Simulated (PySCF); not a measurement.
# CH10OSi3: a tour of settings, part 2 of 2

PySCF 2.14.0. Atoms count from 0.

## Step 5: Nuclear shieldings: PBE0/MINI

What the job is given:

```
{"job": {"kind": "nmr", "xc": "PBE0", "basis": "MINI", "pop": true, "grid": 3}, "charge": 0, "multiplicity": 1}
C     -0.602597     1.771776    -0.924785
Si    -0.738033     0.379014     0.367352
Si    -1.526290    -1.590851    -0.536489
O      0.752365     0.094358     0.972047
Si     2.313772    -0.300115     1.083821
H     -0.084196     2.638125    -0.521819
H     -0.057112     1.448470    -1.808395
H     -1.586392     2.097828    -1.250463
H     -1.442026     0.908542     1.547142
H     -1.250222    -2.777548     0.281466
H     -0.970002    -1.891490    -1.864046
H     -2.982588    -1.554763    -0.718495
H      2.647859    -0.129074     2.494976
H      2.451221    -1.688088     0.640919
H      3.069827     0.601805     0.214857
```

With the program's defaults for keys left out, this is: GIAO PBE0/MINI NMR shielding, non-relativistic, gas phase.

Output:

```text
coarse grid: 13248 points
cycle   1  E = -981.4244574668  dE =  2.696e-02  |g| = 6.146e-01  |ddm| = 5.223e+00
cycle   2  E = -981.0755530632  dE =  3.489e-01  |g| = 1.380e+00  |ddm| = 3.591e+00
cycle   3  E = -981.5676225745  dE = -4.921e-01  |g| = 9.238e-02  |ddm| = 2.415e+00
cycle   4  E = -981.5701104144  dE = -2.488e-03  |g| = 4.341e-02  |ddm| = 2.312e-01
cycle   5  E = -981.5707307239  dE = -6.203e-04  |g| = 3.265e-03  |ddm| = 8.330e-02
cycle   6  E = -981.5707359113  dE = -5.187e-06  |g| = 5.974e-04  |ddm| = 1.039e-02
final grid: 183824 points
cycle   7  E = -981.6256245289  dE = -7.143e-06  |g| = 3.092e-03  |ddm| = 1.710e-02
cycle   8  E = -981.6256241072  dE =  4.216e-07  |g| = 3.446e-03  |ddm| = 1.239e-02
cycle   9  E = -981.6256279372  dE = -3.830e-06  |g| = 4.825e-04  |ddm| = 6.882e-03
cycle  10  E = -981.6256280209  dE = -8.372e-08  |g| = 9.002e-05  |ddm| = 1.138e-03
cycle  11  E = -981.6256280237  dE = -2.837e-09  |g| = 9.896e-06  |ddm| = 2.000e-04
cycle  12  E = -981.6256280238  dE = -4.320e-11  |g| = 1.431e-06  |ddm| = 2.527e-05
converged SCF energy = -981.6256280238

GIAO shielding tensors (ppm)
atom      isotropic    diamagn.    paramagn.     s11        s22        s33       span
  0 C      220.487     242.590     -22.103    213.860    220.124    227.477     13.617
  1 Si     665.072     872.704    -207.633    577.273    647.944    769.998    192.725
  2 Si     788.668     878.116     -89.448    764.518    792.034    809.453     44.934
  3 O      570.530     385.887     184.644     79.876    785.706    846.010    766.134
  4 Si     678.532     874.604    -196.071    619.036    623.644    792.917    173.881
  5 H       30.505      27.624       2.880     24.193     27.866     39.456     15.264
  6 H       30.585      26.068       4.517     25.207     28.779     37.769     12.562
  7 H       30.869      28.795       2.074     25.161     27.665     39.780     14.619
  8 H       26.865      28.918      -2.053     22.659     23.887     34.049     11.390
  9 H       29.138      28.240       0.898     23.960     27.031     36.423     12.463
 10 H       29.237      27.888       1.350     24.609     27.176     35.927     11.318
 11 H       29.294      29.031       0.263     24.492     26.238     37.152     12.659
 12 H       27.284      29.461      -2.177     22.209     24.944     34.700     12.491
 13 H       27.535      28.922      -1.386     22.339     26.426     33.841     11.502
 14 H       27.600      28.956      -1.356     22.441     26.121     34.239     11.798
```

Run time: 5.4 s. Hardware: 1 thread of Arm Neoverse V1, shared host; peak memory 0.43 GiB.

The references, computed at this level on geometries of the same kind, shield at (ppm): 1H TMS 30.72, 13C TMS 226.7, 29Si TMS 615.8, 17O H2O 376.3. Their shielding less the atom's gives the shift. The references are single molecules in the gas phase, so shifts against H2O, NH3, PH3, H3PO4 or CFCl3 are not on the usual liquid scales and can be off by tens of ppm. Atoms listed in one row are averaged.

```tsv
atoms	environment	σ (ppm)	δ (ppm)
C0	methyl carbon bonded to Si	220.5	6.2
H8	hydrogen on a silicon bonded to C, O, Si	26.87	3.86
H12, H13, H14	hydrogen on a silicon bonded to O	27.47	3.25
H9, H10, H11	hydrogen on a silicon bonded to Si	29.22	1.50
H5, H6, H7	hydrogen on a methyl carbon bonded to Si	30.65	0.07
Si1	silicon bonded to C, O, Si, H	665.1	-49.3
Si4	silicon bonded to O, 3 H	678.5	-62.8
Si2	silicon bonded to Si, 3 H	788.7	-172.9
O3	oxygen bonded to 2 Si	570.5	-194.2
```

The run also stored atomic charges by several schemes (e):

```tsv
atoms	Mulliken	IAO	Hirshfeld	ESP fit
C0	-1.00	-0.71	-0.19	-0.66
Si1	0.89	0.73	0.36	0.78
Si2	0.01	0.02	0.13	0.04
O3	-0.78	-0.64	-0.33	-0.40
Si4	0.71	0.62	0.39	0.74
```

Mayer bond orders: C0–Si1 0.81, Si1–Si2 0.84, Si1–O3 0.85, O3–Si4 0.83.

## Step 6: Nuclear shieldings: HF/pcSseg-1

The job, as its differences from that of step 5:

```diff
@@ -1,2 +1,2 @@
-{"job": {"kind": "nmr", "xc": "PBE0", "basis": "MINI", "pop": true, "grid": 3}, "charge": 0, "multiplicity": 1}
+{"job": {"kind": "nmr", "xc": "HF", "basis": "pcSseg-1", "pop": false, "scf": {"damp": 0.1}}, "charge": 0, "multiplicity": 1}
 C     -0.602597     1.771776    -0.924785
```

With the program's defaults for keys left out, this is: GIAO HF/pcSseg-1 NMR shielding, non-relativistic, gas phase.

Output:

```text
damping 0.10 in the first 6 cycles
final grid: 111920 points
cycle   1  E = -985.2628105436  dE =  1.508e-01  |g| = 6.138e-01  |ddm| = 3.260e+00
cycle   2  E = -985.3448555237  dE = -8.204e-02  |g| = 3.066e-01  |ddm| = 6.460e-01
cycle   3  E = -985.3604468657  dE = -1.559e-02  |g| = 1.704e-01  |ddm| = 3.214e-01
cycle   4  E = -985.3642528049  dE = -3.806e-03  |g| = 8.925e-02  |ddm| = 1.509e-01
cycle   5  E = -985.3652700119  dE = -1.017e-03  |g| = 4.904e-02  |ddm| = 8.246e-02
cycle   6  E = -985.3654742106  dE = -2.042e-04  |g| = 3.447e-02  |ddm| = 4.696e-02
cycle   7  E = -985.3655704351  dE = -9.622e-05  |g| = 2.464e-02  |ddm| = 3.296e-02
cycle   8  E = -985.3656669428  dE = -9.651e-05  |g| = 4.504e-04  |ddm| = 1.349e-02
cycle   9  E = -985.3656671235  dE = -1.807e-07  |g| = 5.366e-05  |ddm| = 1.910e-03
cycle  10  E = -985.3656671254  dE = -1.896e-09  |g| = 1.113e-05  |ddm| = 1.804e-04
cycle  11  E = -985.3656671255  dE = -8.686e-11  |g| = 3.203e-06  |ddm| = 3.391e-05
converged SCF energy = -985.3656671255

GIAO shielding tensors (ppm)
atom      isotropic    diamagn.    paramagn.     s11        s22        s33       span
  0 C      190.844     255.064     -64.220    180.493    194.922    197.117     16.624
  1 Si     401.583     876.210    -474.627    357.347    403.210    444.192     86.845
  2 Si     494.468     877.666    -383.198    476.887    497.855    508.662     31.775
  3 O      334.722     403.874     -69.152    263.278    357.400    383.488    120.210
  4 Si     439.359     876.571    -437.213    411.880    416.871    489.325     77.446
  5 H       31.333      31.346      -0.013     26.991     28.592     38.417     11.425
  6 H       31.662      33.136      -1.473     27.840     29.472     37.675      9.835
  7 H       32.256      30.533       1.723     28.016     28.957     39.796     11.779
  8 H       27.161      29.810      -2.649     23.882     25.609     31.991      8.110
  9 H       28.802      30.062      -1.259     25.394     26.805     34.208      8.814
 10 H       28.904      30.459      -1.555     25.901     27.017     33.793      7.891
 11 H       29.147      29.562      -0.415     25.934     26.643     34.864      8.931
 12 H       27.618      29.307      -1.689     24.021     25.708     33.124      9.104
 13 H       27.670      30.490      -2.820     23.910     26.675     32.425      8.515
 14 H       27.676      30.358      -2.682     23.962     26.475     32.590      8.628
```

It took 7.6 s on 1 thread of Arm Neoverse V1, shared host; peak memory 0.77 GiB.

Key values: δ C0 2.5, Si1 -8.3, Si4 -46.1, Si2 -101.2, H8 4.99, H12 4.50 ppm (means over like atoms).

## Step 7: Comparing the runs: NMR shifts

Shifts (ppm) of some atoms, chosen among heavy atoms and hydrogens apart, means over like atoms, with basis size and wall time:

```tsv
run	C0	H12	H9	Si1	Si4	Si2	O3	functions	time
PBE0/MINI	6.2	3.25	1.50	-49.3	-62.8	-172.9	-194.2	47	5.4 s
HF/pcSseg-1	2.5	4.50	3.20	-8.3	-46.1	-101.2	0.0	156	7.6 s
```

## Step 8: Outcome

The summary covers parts 1 to 2.

```
                                                          quantity                                            value
                              lowest singlet (BHandHLYP/def2-SVPD)                      6.79 eV (183 nm), f = 0.052
                          brightest single state of those computed                      state 2, 7.23 eV, f = 0.079
                                                    lowest triplet                                          6.03 eV
                         largest coupling of the table (PBE0/MINI)                       1J(Si,H) Si1–H8, -140.5 Hz
                                13C shifts against TMS (PBE0/MINI)                                          6.2 ppm
1H shifts against TMS (PBE0/MINI, means over atoms taken as alike)                       3.86, 3.25, 1.50, 0.07 ppm
                               29Si shifts against TMS (PBE0/MINI)                         -49.3, -62.8, -172.9 ppm
                                17O shifts against H2O (PBE0/MINI)                                       -194.2 ppm
                                          range of the shift of O3                                -194.2 to 0.0 ppm
                                     property runs in this session  5, of which 1 failed and 2 gave unsound results
```

**Reading.** Single values in the summary come from the first run of each kind that ended normally (PBE0/MINI; BHandHLYP/def2-SVPD; PBE0/MINI), which need not be the best level. A minimal basis gives no usable values, so read them as a test of settings alone. The lowest singlet, at 6.79 eV, is HOMO→LUMO 0.83, HOMO→LUMO+1 0.08 and is bright; of the 3 states computed, the strongest absorption comes from state 2 at 7.23 eV. The lowest triplet lies 0.75 eV below the lowest singlet (triplets in Tamm-Dancoff, singlets in full TDDFT). Of the pairs tabulated at PBE0/MINI, Si1–H8 couples most strongly (-140.5 Hz; Fermi contact -140.7 Hz). Couplings across rotatable bonds belong to this one conformer; where others are populated, the observed values are averages. At PBE0/MINI: The widest tensor belongs to O3: span 766 ppm, with a paramagnetic part of 185 ppm. Across the 2 runs the shift of O3 moves most, between -194.2 (PBE0/MINI) and 0.0 ppm (HF/pcSseg-1). A minimal basis is unusable for shieldings, so that end is no result. Couplings from bases without tight functions are rough.
